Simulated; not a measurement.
# CHClInNO (SMILES O=C=[N][InH][Cl]) at BLYP/def2-SVP (core potential)

What is the energy change on altering one bond length of CHClInNO at BLYP/def2-SVP (core potential)? 

Program for the calculation: unnamed code.

147 further runs of the same task are left out: 6 that didn't finish, 141 set aside as unsound or not needed. Runs told in other sessions of the task aren't counted.

## Step 1: The system as given

The species is CHClInNO (6 atoms), meant as a singlet with charge 0. SMILES: `O=C=[N][InH][Cl]`. The coordinates come from a PBE0-D4/def2-TZVP relaxation. This is one conformer, not always the lowest.

Bond lengths: O1–C2 1.166 Å, C2–N3 1.205 Å, N3–In4 2.019 Å, In4–Cl5 2.315 Å, In4–H6 1.687 Å. Angles: O1–C2–N3 176.3°, C2–N3–In4 136.4°, N3–In4–Cl5 111.3°, N3–In4–H6 123.4°, Cl5–In4–H6 125.3°.

## Step 2: The energy at BLYP/def2-SVP (core potential)

input.yaml reads:

```yaml
crystal:
  periodic: [false, false, false]
  atoms:
    - {symbol: O, position_ang: [1.628000, -2.320400, 0.058100]}
    - {symbol: C, position_ang: [0.896600, -1.470900, 0.379300]}
    - {symbol: N, position_ang: [0.136700, -0.626900, 0.782100]}
    - {symbol: In, position_ang: [-0.744200, 1.027900, 0.031300]}
    - {symbol: Cl, position_ang: [-0.127000, 1.382000, -2.172000]}
    - {symbol: H, position_ang: [-1.790100, 2.008300, 0.921200]}
basis:
  gaussian: {orbitals: def2-SVP}
hamiltonian: {xc: {name: BLYP}}
accuracy: high
output: {orbitals: {seedname: orbitals}}
```

Run with:

```
$ dft run input.yaml --threads 1 --pin off --max-ram 3480MiB --events-out events.jsonl --progress --plain --runs-dir runs
```

What it wrote:

```text
Warning: RAYON_NUM_THREADS=1 ignored (pool sized by the plan → 1); use --threads N
Functional definition: BLYP
  name "BLYP"
  parameter beta = 0.0042
  parameter a = 0.04918
  parameter b = 0.132
  parameter c = 0.2533
  parameter d = 0.349
  exchange = b88_x(beta = beta)
  correlation = lyp_c(a = a, b = b, c = c, d = d)
2019 factors; integrals over basis functions are off by at most 7.1e-9 eV
mean field evaluation 1: about -22269.6357 eV, gradient 6.6e1 eV
mean field evaluation 2: about -22179.3276 eV, gradient 1.7e2 eV
mean field evaluation 4: about -22276.7465 eV, gradient 3.1e1 eV
mean field evaluation 8: about -22278.7003 eV, gradient 5.1e-1 eV
mean field evaluation 16: about -22278.6956 eV, gradient 2.9e-5 eV
mean field -22278.69563629 eV, -818.7269635913 hartree, gradient 2.5e-8 eV, S^2 0.000000; 0 other end points of the search recorded, 0 dependent functions left out
reference -22278.69568861 eV, -818.7269655142 hartree; 30, 30 occupied and 61, 61 virtual orbitals, 2019 factors
Total energy: -22278.69568861 eV, -818.7269655142 hartree
```

Wall time 8.7 s (1 thread of Arm Neoverse V1, shared host); peak memory 0.23 GiB.

## Step 3: The distorted shape, same level

in.yaml reads:

```yaml
crystal:
  periodic: [false, false, false]
  atoms:
    - {symbol: O, position_ang: [1.941769, -2.614519, -0.208869]}
    - {symbol: C, position_ang: [1.210369, -1.765019, 0.112331]}
    - {symbol: "N", position_ang: [0.450469, -0.921019, 0.515131]}
    - {symbol: In, position_ang: [-0.430431, 0.733781, -0.235669]}
    - {symbol: Cl, position_ang: [0.186769, 1.087881, -2.438969]}
    - {symbol: H, position_ang: [-1.790100, 2.008300, 0.921200]}
basis:
  gaussian:
    orbitals: def2-SVP
accuracy: high
hamiltonian:
  xc: {name: BLYP}
output: {orbitals: {seedname: orbitals}}
```

Run with:

```
$ dft run in.yaml --threads 1 --pin off --max-ram 3480MiB --events-out events.jsonl --progress --plain --runs-dir runs
```

What it wrote:

```text
Warning: RAYON_NUM_THREADS=1 ignored (pool sized by the plan → 1); use --threads N
[... 9 set-up lines as earlier in the session ...]
2011 factors; integrals over basis functions are off by at most 7.7e-9 eV
mean field evaluation 1: about -22268.8191 eV, gradient 6.6e1 eV
mean field evaluation 2: about -22159.1674 eV, gradient 1.7e2 eV
mean field evaluation 4: about -22276.2209 eV, gradient 2.8e1 eV
mean field evaluation 8: about -22277.9474 eV, gradient 5.6e-1 eV
mean field evaluation 16: about -22277.9403 eV, gradient 1.2e-4 eV
mean field -22277.94034550 eV, -818.6992071667 hartree, gradient 3.1e-8 eV, S^2 0.000000; 0 other end points of the search recorded, 0 dependent functions left out
reference -22277.94039939 eV, -818.6992091471 hartree; 30, 30 occupied and 61, 61 virtual orbitals, 2011 factors
Total energy: -22277.94039939 eV, -818.6992091471 hartree
```

Wall time 8.4 s (1 thread of Arm Neoverse V1, shared host); peak memory 0.23 GiB.

## Step 4: Results

Level: BLYP/def2-SVP (core potential).

| quantity | value |
| --- | --- |
| first shape: total energy | -818.72697 Eh |
| first shape: HOMO energy | -6.82 eV |
| first shape: LUMO energy | -2.54 eV |
| first shape: HOMO–LUMO gap | 4.27 eV |
| distorted shape: total energy | -818.69921 Eh |
| distorted shape: HOMO energy | -6.94 eV |
| distorted shape: LUMO energy | -3.55 eV |
| distorted shape: HOMO–LUMO gap | 3.39 eV |
| energy change with the In4–H6 bond stretched from 1.687 to 2.194 Å | 0.755 eV |

**Reading.** With the In4–H6 bond stretched from 1.687 to 2.194 Å the energy rises by 0.76 eV (72.9 kJ/mol). The first shape isn't relaxed at this level, so the change isn't measured from a minimum.
